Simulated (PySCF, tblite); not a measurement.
# C19H17S+: electronic excitations, NMR shifts

Wanted: electronic excitations, NMR shifts for C19H17S+ (`Cc1cccc([S+](c2ccccc2)c2ccccc2)c1`).

Computed with tblite 0.8.0 and PySCF 2.14.0 and routines of our own; the level stands in each step. Atoms count from 0.

### 1 The starting structure

37 atoms, charge 1, multiplicity 1; geometry from: force field, distance geometry or constructed start.

### 2 Geometry optimisation with GFN2-xTB

The job: settings as JSON, then the geometry in Å.

```
{"job": {"kind": "relax", "xc": "GFN2-xTB", "basis": "xTB"}, "charge": 1, "multiplicity": 1}
C      3.071000    -3.514100    -0.045900
C      2.637500    -2.130500    -0.459100
C      3.069300    -1.591600    -1.666500
C      2.718600    -0.278600    -2.013700
C      1.937000     0.484700    -1.138100
C      1.456000    -0.050300     0.057100
S      0.538600     0.948600     1.243400
C     -0.817100    -0.169400     1.677600
C     -1.418500     0.037500     2.925400
C     -2.479000    -0.765800     3.364800
C     -2.947900    -1.796800     2.552500
C     -2.363200    -2.021400     1.311000
C     -1.308300    -1.212000     0.879500
C     -0.429900     2.002700     0.142800
C     -1.118700     1.572200    -0.995000
C     -1.847500     2.468500    -1.770900
C     -1.899600     3.816600    -1.426300
C     -1.225600     4.259400    -0.296600
C     -0.496900     3.363500     0.487400
C      1.871800    -1.344300     0.417600
H      3.213800    -4.147100    -0.919700
H      2.299000    -3.987100     0.576200
H      4.004900    -3.459000     0.528100
H      3.678800    -2.175900    -2.347800
H      3.074400     0.149800    -2.939700
H      1.721000     1.515000    -1.414900
H     -1.068800     0.843600     3.570900
H     -2.930100    -0.582900     4.335200
H     -3.766500    -2.421900     2.889700
H     -2.724100    -2.822200     0.679300
H     -0.874400    -1.419500    -0.102800
H     -1.089200     0.529500    -1.304500
H     -2.372100     2.114300    -2.662300
H     -2.466500     4.512000    -2.031500
H     -1.263300     5.314200    -0.020000
H      0.023700     3.731900     1.364000
H      1.584800    -1.751700     1.380400
```

Started as:

```bash
OMP_NUM_THREADS=1 python large_run.py task.json out
```

One launch serves the whole session: the jobs run in the order shown.

Standard output:

```text
step      E/eV     max force
  0   -1418.64598    1.430
  1   -1418.75661    0.816
  2   -1418.81745    0.627
  3   -1418.83570    0.345
  4   -1418.84234    0.122
  5   -1418.84533    0.098
  6   -1418.84827    0.126
  7   -1418.85068    0.153
  8   -1418.85264    0.115
  9   -1418.85446    0.074
 10   -1418.85633    0.094
 11   -1418.85803    0.097
 12   -1418.85936    0.071
 13   -1418.86029    0.052
 14   -1418.86099    0.050
 15   -1418.86161    0.063
 16   -1418.86217    0.058
 17   -1418.86258    0.033
 18   -1418.86286    0.026
 19   -1418.86306    0.031
 20   -1418.86324    0.035
 21   -1418.86338    0.023
 22   -1418.86349    0.018
```

The steps of the relaxation:

```
step  energy from step 0 (eV)  largest force (eV/Å)
   0                   0.0000                1.4300
   1                  -0.1106                0.8158
   2                  -0.1715                0.6268
   3                  -0.1897                0.3451
   4                  -0.1964                0.1217
   5                  -0.1994                0.0979
   6                  -0.2023                0.1263
   7                  -0.2047                0.1529
   8                  -0.2067                0.1153
   9                  -0.2085                0.0737
  10                  -0.2104                0.0939
  11                  -0.2121                0.0971
  12                  -0.2134                0.0716
  13                  -0.2143                0.0521
  14                  -0.2150                0.0498
  15                  -0.2156                0.0634
  16                  -0.2162                0.0578
  17                  -0.2166                0.0325
  18                  -0.2169                0.0262
  19                  -0.2171                0.0311
  20                  -0.2173                0.0345
  21                  -0.2174                0.0229
  22                  -0.2175                0.0181
```

Distances of close pairs at the start and the end, largest changes first:

```
   bond  before (Å)  after (Å)  change (Å)
 C5–C19       1.406      1.386      -0.020
  C2–C3       1.403      1.383      -0.020
C13–C18       1.405      1.386      -0.019
 C7–C12       1.402      1.385      -0.017
  C8–C9       1.401      1.385      -0.017
  C0–C1       1.508      1.492      -0.015
C15–H32       1.093      1.079      -0.015
  C3–C4       1.400      1.386      -0.014
```

The next job starts from the end point, and lists it.

### 3 Electronic excitations: TDA PBE0/def2-SVP

The job: settings as JSON, then the geometry in Å.

```
{"job": {"kind": "uv", "basis": "def2-SVP", "grid": 1, "kgrid": 0, "vcut": 1.5, "nstates": 6, "ntriplets": 2, "tda": true, "delta": [], "pop": true, "xc": "PBE0"}, "charge": 1, "multiplicity": 1}
C      3.047515    -3.495922    -0.037864
C      2.631846    -2.117347    -0.430090
C      3.049896    -1.560345    -1.636108
C      2.703196    -0.268094    -1.985913
C      1.908326     0.497755    -1.148294
C      1.466689    -0.069907     0.034311
S      0.494324     0.914579     1.192373
C     -0.836720    -0.209531     1.678924
C     -1.406187     0.039407     2.918263
C     -2.456725    -0.753279     3.348400
C     -2.926440    -1.776850     2.540894
C     -2.344800    -2.015133     1.305877
C     -1.290210    -1.233145     0.864221
C     -0.438352     2.024606     0.111884
C     -1.108392     1.561276    -1.008749
C     -1.832790     2.462130    -1.770082
C     -1.885703     3.800108    -1.410323
C     -1.211201     4.248560    -0.286270
C     -0.481021     3.358781     0.484562
C      1.838129    -1.349557     0.415243
H      3.213445    -4.112708    -0.916696
H      2.304314    -3.969178     0.598411
H      3.983980    -3.451184     0.517792
H      3.663559    -2.146293    -2.302553
H      3.051347     0.155168    -2.914558
H      1.641884     1.507597    -1.418241
H     -1.030746     0.840167     3.536807
H     -2.901738    -0.569375     4.313464
H     -3.743558    -2.394853     2.877233
H     -2.708491    -2.814029     0.678936
H     -0.829794    -1.440928    -0.089666
H     -1.067945     0.522883    -1.297218
H     -2.357391     2.113459    -2.645723
H     -2.453633     4.494362    -2.008890
H     -1.250453     5.288874    -0.004500
H      0.049642     3.695792     1.361566
H      1.507052    -1.755996     1.359736
```

With the program's defaults for keys left out, this is: TDA PBE0/def2-SVP, vertical, gas phase, core orbitals frozen in the response, virtual orbitals cut by energy.

Standard output:

```text
start: PBE on a coarse grid of 30998 points
cycle   1  E = -1130.0046672419  dE =  3.141e+00  |g| = 8.580e-01  |ddm| = 8.513e+00
cycle   2  E = -1129.1387037579  dE =  8.660e-01  |g| = 1.947e+00  |ddm| = 4.174e+00
cycle   3  E = -1130.1539623482  dE = -1.015e+00  |g| = 4.641e-01  |ddm| = 3.557e+00
cycle   4  E = -1130.2122102757  dE = -5.825e-02  |g| = 1.773e-01  |ddm| = 8.338e-01
cycle   5  E = -1130.2202162902  dE = -8.006e-03  |g| = 6.523e-02  |ddm| = 2.847e-01
cycle   6  E = -1130.2213041428  dE = -1.088e-03  |g| = 2.266e-02  |ddm| = 1.161e-01
cycle   7  E = -1130.2214361044  dE = -1.320e-04  |g| = 8.140e-03  |ddm| = 3.610e-02
final grid: 133809 points
cycle   8  E = -1130.5384795824  dE = -9.229e-03  |g| = 4.587e-02  |ddm| = 1.278e+00
cycle   9  E = -1130.5383511508  dE =  1.284e-04  |g| = 5.178e-02  |ddm| = 1.325e-01
cycle  10  E = -1130.5390719407  dE = -7.208e-04  |g| = 1.342e-02  |ddm| = 7.879e-02
cycle  11  E = -1130.5391225090  dE = -5.057e-05  |g| = 3.769e-03  |ddm| = 1.956e-02
cycle  12  E = -1130.5391235992  dE = -1.090e-06  |g| = 1.208e-03  |ddm| = 7.093e-03
cycle  13  E = -1130.5391250610  dE = -1.462e-06  |g| = 5.925e-04  |ddm| = 2.638e-03
cycle  14  E = -1130.5391250805  dE = -1.950e-08  |g| = 1.655e-04  |ddm| = 1.017e-03
cycle  15  E = -1130.5391238854  dE =  1.195e-06  |g| = 2.568e-05  |ddm| = 2.981e-04
converged SCF energy = -1130.5391238854

Static polarisability (au): isotropic 210.670, principal 157.092 225.506 249.412

Singlet excitations
state   eV       nm        f      main configurations
  1   4.8144    257.5   0.00542   H->L 0.97
  2   5.0695    244.6   0.02301   H-1->L 0.91
  3   5.1981    238.5   0.03187   H->L+1 0.54, H-3->L 0.18
  4   5.2097    238.0   0.02694   H-3->L 0.51, H-2->L 0.14, H->L+1 0.11
  5   5.2813    234.8   0.05503   H-2->L 0.55, H-4->L 0.12, H-3->L 0.09
  6   5.3567    231.5   0.04048   H-4->L 0.60, H-2->L 0.11, H-1->L+1 0.10

Triplet excitations (Tamm-Dancoff, eV): 3.9504 4.0104
```

Run time: 2.3 min. Hardware: 1 thread of Arm Neoverse N1, shared host; peak memory 0.67 GiB.

The orbitals next to the gap, with their largest atomic shares:

```
orbital      eV                         atoms
 HOMO−4  -11.22  C15 17 %, C18 17 %, C12 11 %
 HOMO−3  -11.09   C8 13 %, C11 12 %, C18 12 %
 HOMO−2  -11.04  C16 12 %, C13 11 %, C11 10 %
 HOMO−1  -10.89     C2 17 %, C5 14 %, C3 12 %
   HOMO  -10.61    C4 24 %, C1 23 %, C19 13 %
   LUMO   -4.94   S6 14 %, C16 12 %, C13 11 %
 LUMO+1   -4.48    S6 15 %, C7 14 %, C19 10 %
 LUMO+2   -4.27    C5 15 %, C2 14 %, C13 11 %
 LUMO+3   -3.98    C11 16 %, C8 14 %, C9 12 %
```

With each of the 6 states as a Gaussian band of 0.4 eV half-width at 1/e, the curve within the window shown has maxima at 236 nm (ε 6,900) L/(mol cm). Beyond the last state computed it falls off for lack of states. The curve at chosen wavelengths:

nm, ε (L/mol/cm) and a bar:
```
      219       2627 ###########
      222       3641 ################
      225       4689 ####################
      228       5644 ########################
      231       6383 ############################
      234       6818 ##############################
      237       6909 ##############################
      240       6674 #############################
      243       6170 ###########################
      246       5480 ########################
      249       4694 ####################
      252       3892 #################
      255       3133 ##############
      258       2457 ###########
      261       1883 ########
      264       1414 ######
      267       1043 ####
      270        757 ###
      273        543 ##
      276        384 ##
      279        269 #
      282        187 #
      285        129 
      288         88 
      291         60 
      294         40
```

Leading natural transition orbitals of singlet state 5: the hole lies on C14, C17 about 16 % each; 4 C atoms about 6 % each; the particle on S6 15 %; C13, C16 about 10 % each; C7, C12, C18 about 8 % each.

Leading natural transition orbitals of singlet state 1: the hole lies on C1, C4 about 23 % each; C19 11 %; C2 7 %; the particle on S6 16 %; C7, C13, C16 about 9 % each; C5, C14 about 8 % each.

Further results of this job:

```
           property  computed
polarisability (Å³)     31.22
 HOMO–LUMO gap (eV)      5.67
      −ε(HOMO) (eV)     10.61
```

The fields below are evaluated on a grid from the run's orbitals.

Frontier orbitals at PBE0/def2-SVP, with the share of their density that lies nearest to each atom:

```
orbital  energy (eV)                                                         lies on
   HOMO       -10.61                        C1, C4 about 22 % each; C19 11 %; C2 8 %
   LUMO        -4.94  S6 13 %; C7, C13, C16 about 10 % each; C10, C14 about 7 % each
```

ELF in a plane through or near 9 of the atoms.

Ten even steps from ' ' (0.00) to '@' (1.00):
```
                                                        
                                                        
                                                        
                                                        
                                --++::                  
              ....      --@@++  ==**==..                
          ..--++==      --@@@@++%%++##**++==..          
        --**==  ++::--==  ==++::++::==**++..            
        ..==++++**++++++==  **++==..==++++::....        
          ::------##++++##++##==%%::%%==%%==****..      
                ..----::==**::..++****..==++**==..      
                      ==++..++  ..@@##  ##@@@@..        
                  ..--####--##::    ..  --%%**          
                  ::++##++::                            
                  ::++==::++                            
                  --%%##++**--                          
                  --%%%%--....                          
                                                        
                                                        
                                                        
```
The map spans 15.8 Å across and 15.2 Å up, centred on the molecule. Atoms in the plane (x, y in Å): C1 (3.3, 0.8), C4 (0.9, 2.2), C5 (1.0, 0.8), C7 (-0.5, -1.6), C9 (-1.2, -3.9), C13 (-1.8, 0.8), C17 (-4.0, 1.8), C19 (2.2, 0.1), H25 (0.0, 2.7).

On the surface of density 0.002 e/bohr³ the electrostatic potential runs from 2.56 V near C2 to 4.32 V near H26.

### 4 NMR shifts: GIAO KT3/pcSseg-1

The job, as its differences from that of step 3:

```diff
@@ -1,2 +1,2 @@
-{"job": {"kind": "uv", "basis": "def2-SVP", "grid": 1, "kgrid": 0, "vcut": 1.5, "nstates": 6, "ntriplets": 2, "tda": true, "delta": [], "pop": true, "xc": "PBE0"}, "charge": 1, "multiplicity": 1}
+{"job": {"kind": "nmr", "xc": "KT3", "basis": "pcSseg-1", "pop": false}, "charge": 1, "multiplicity": 1}
 C      3.047515    -3.495922    -0.037864
```

With the program's defaults for keys left out, this is: GIAO KT3/pcSseg-1 NMR shielding, non-relativistic, gas phase.

Standard output:

```text
start: PBE on a coarse grid of 30998 points
cycle   1  E = -1130.5746475069  dE =  3.310e+00  |g| = 9.186e-01  |ddm| = 6.626e+00
cycle   2  E = -1129.6327400483  dE =  9.419e-01  |g| = 2.063e+00  |ddm| = 4.071e+00
cycle   3  E = -1130.7280155864  dE = -1.095e+00  |g| = 5.058e-01  |ddm| = 3.552e+00
cycle   4  E = -1130.7965031704  dE = -6.849e-02  |g| = 1.911e-01  |ddm| = 8.438e-01
cycle   5  E = -1130.8054987068  dE = -8.996e-03  |g| = 7.310e-02  |ddm| = 2.782e-01
cycle   6  E = -1130.8067690175  dE = -1.270e-03  |g| = 2.390e-02  |ddm| = 1.092e-01
cycle   7  E = -1130.8069004661  dE = -1.314e-04  |g| = 1.031e-02  |ddm| = 3.404e-02
cycle   8  E = -1130.8069297580  dE = -2.929e-05  |g| = 2.283e-03  |ddm| = 1.325e-02
final grid: 282508 points
cycle   9  E = -1147.1233661719  dE = -5.046e-02  |g| = 1.287e-01  |ddm| = 1.235e+00
cycle  10  E = -1147.1224166920  dE =  9.495e-04  |g| = 1.004e-01  |ddm| = 2.527e-01
cycle  11  E = -1147.1230660515  dE = -6.494e-04  |g| = 6.809e-02  |ddm| = 2.269e-01
cycle  12  E = -1147.1244283660  dE = -1.362e-03  |g| = 2.043e-02  |ddm| = 1.123e-01
cycle  13  E = -1147.1245432943  dE = -1.149e-04  |g| = 2.542e-03  |ddm| = 2.363e-02
cycle  14  E = -1147.1245438780  dE = -5.838e-07  |g| = 1.318e-03  |ddm| = 5.230e-03
cycle  15  E = -1147.1245446193  dE = -7.413e-07  |g| = 5.481e-04  |ddm| = 2.051e-03
cycle  16  E = -1147.1245444764  dE =  1.429e-07  |g| = 1.286e-04  |ddm| = 7.059e-04
cycle  17  E = -1147.1245451513  dE = -6.749e-07  |g| = 3.927e-05  |ddm| = 2.003e-04
converged SCF energy = -1147.1245451513

GIAO shielding tensors (ppm)
atom      isotropic    diamagn.    paramagn.     s11        s22        s33       span
  0 C      160.415     243.368     -82.953    140.899    153.066    187.279     46.380
  1 C       45.787     263.097    -217.310    -39.488      7.769    169.080    208.568
  2 C       54.799     249.505    -194.706    -39.347     40.148    163.597    202.944
  3 C       58.560     254.601    -196.041    -38.704     43.151    171.233    209.937
  4 C       64.094     252.997    -188.903    -27.613     45.029    174.867    202.480
  5 C       62.102     270.418    -208.316    -14.598     81.453    119.451    134.050
  6 S      348.419    1066.139    -717.719    288.866    373.832    382.560     93.695
  7 C       54.487     270.199    -215.713    -17.579     56.695    124.344    141.923
  8 C       59.174     248.108    -188.933    -36.114     50.722    162.914    199.029
  9 C       57.894     253.288    -195.394    -38.443     40.118    172.006    210.450
 10 C       54.512     252.709    -198.197    -46.324     33.171    176.688    223.012
 11 C       57.041     252.885    -195.844    -41.991     41.160    171.953    213.944
 12 C       65.584     256.886    -191.302    -22.264     43.881    175.135    197.398
 13 C       56.823     270.461    -213.638    -15.827     62.484    123.812    139.638
 14 C       62.012     255.944    -193.932    -25.847     38.003    173.879    199.725
 15 C       56.554     252.575    -196.021    -42.579     40.254    171.988    214.566
 16 C       53.948     252.779    -198.831    -46.242     31.394    176.691    222.933
 17 C       58.253     253.184    -194.931    -36.839     39.956    171.642    208.481
 18 C       58.620     247.880    -189.260    -38.268     52.822    161.306    199.573
 19 C       61.646     256.089    -194.443    -27.068     51.588    160.418    187.486
 20 H       29.018      25.970       3.048     24.244     27.741     35.070     10.826
 21 H       29.338      29.483      -0.145     23.962     30.205     33.848      9.886
 22 H       28.729      23.741       4.988     25.117     25.894     35.177     10.059
 23 H       23.942      31.139      -7.198     20.423     24.201     27.201      6.779
 24 H       24.008      30.448      -6.440     20.224     24.367     27.432      7.209
 25 H       24.859      35.923     -11.064     19.940     23.059     31.577     11.636
 26 H       23.960      33.758      -9.798     19.697     22.638     29.545      9.848
 27 H       23.892      27.751      -3.858     20.165     24.568     26.944      6.779
 28 H       23.789      27.771      -3.983     20.365     24.992     26.009      5.644
 29 H       23.897      32.251      -8.355     20.164     23.550     27.977      7.813
 30 H       24.314      38.296     -13.982     19.681     22.600     30.661     10.979
 31 H       24.328      37.848     -13.520     20.360     21.714     30.911     10.550
 32 H       23.937      32.187      -8.250     20.150     23.568     28.095      7.945
 33 H       23.783      27.530      -3.747     20.402     24.991     25.955      5.553
 34 H       23.867      27.505      -3.638     20.186     24.573     26.843      6.657
 35 H       23.858      33.998     -10.140     19.815     22.476     29.284      9.470
 36 H       24.559      37.756     -13.197     19.944     21.399     32.335     12.391
```

Wall time 99 s (1 thread of Arm Neoverse N1, shared host); peak memory 0.63 GiB.

The references, computed at this level on geometries of the same kind, shield at (ppm): 1H TMS 31.76, 13C TMS 184.7. Their shielding less the atom's gives the shift. The references are single molecules in the gas phase. Atoms listed in one row are averaged.

```
             atoms                                      environment  σ (ppm)  δ (ppm)
                C1                      substituted aromatic carbon     45.8    138.9
          C10, C16                                      aromatic CH     54.2    130.5
                C2                                      aromatic CH     54.8    129.9
           C7, C13                   aromatic carbon bearing sulfur     55.7    129.1
 C9, C11, C15, C17                                      aromatic CH     57.4    127.3
                C3                                      aromatic CH     58.6    126.2
 C8, C12, C14, C18                                      aromatic CH     61.3    123.4
               C19                                      aromatic CH     61.6    123.1
                C5                   aromatic carbon bearing sulfur     62.1    122.6
                C4                                      aromatic CH     64.1    120.6
                C0                methyl carbon on an aromatic ring    160.4     24.3
          H28, H33                       hydrogen on an aromatic CH    23.79     7.97
H27, H29, H32, H34                       hydrogen on an aromatic CH    23.90     7.86
               H23                       hydrogen on an aromatic CH    23.94     7.82
               H24                       hydrogen on an aromatic CH    24.01     7.75
H26, H30, H31, H35                       hydrogen on an aromatic CH    24.12     7.64
               H36                       hydrogen on an aromatic CH    24.56     7.20
               H25                       hydrogen on an aromatic CH    24.86     6.90
     H20, H21, H22  hydrogen on a methyl carbon on an aromatic ring    29.03     2.73
                S6                             sulfur bonded to 3 C      348        –
```

Ring of atoms C1, C2, C3, C4, C5, C19: NICS(0) -8.3, NICS(1) -10.0, NICS(1)zz -25.6 ppm.

Ring of atoms C7, C8, C9, C10, C11, C12: NICS(0) -8.9, NICS(1) -10.7, NICS(1)zz -26.7 ppm.

### 5 Results

```
                                                              quantity                                                                           value
                                        lowest singlet (PBE0/def2-SVP)                                                     4.81 eV (258 nm), f = 0.005
                              brightest single state of those computed                                                     state 5, 5.28 eV, f = 0.055
                                                        lowest triplet                                                                         3.95 eV
13C shifts against TMS (KT3/pcSseg-1, means over atoms taken as alike)  138.9, 130.5, 129.9, 129.1, 127.3, 126.2, 123.4, 123.1, 122.6, 120.6, 24.3 ppm
 1H shifts against TMS (KT3/pcSseg-1, means over atoms taken as alike)                              7.97, 7.86, 7.82, 7.75, 7.64, 7.20, 6.90, 2.73 ppm
                                        shieldings of S (KT3/pcSseg-1)                                                                    S6 348.4 ppm
```

**Reading.** The lowest triplet lies 0.86 eV below the lowest singlet. By nearest atom (PBE0/def2-SVP), the HOMO sits on C1, C4 about 22 % each; C19 11 % and the LUMO on S6 13 %; C7, C13, C16 about 10 % each. NICS(1)zz of -26 ppm above the planar ring from C1 marks a diatropic (aromatic) ring current. NICS(1)zz of -27 ppm above the planar ring from C7 marks a diatropic (aromatic) ring current.
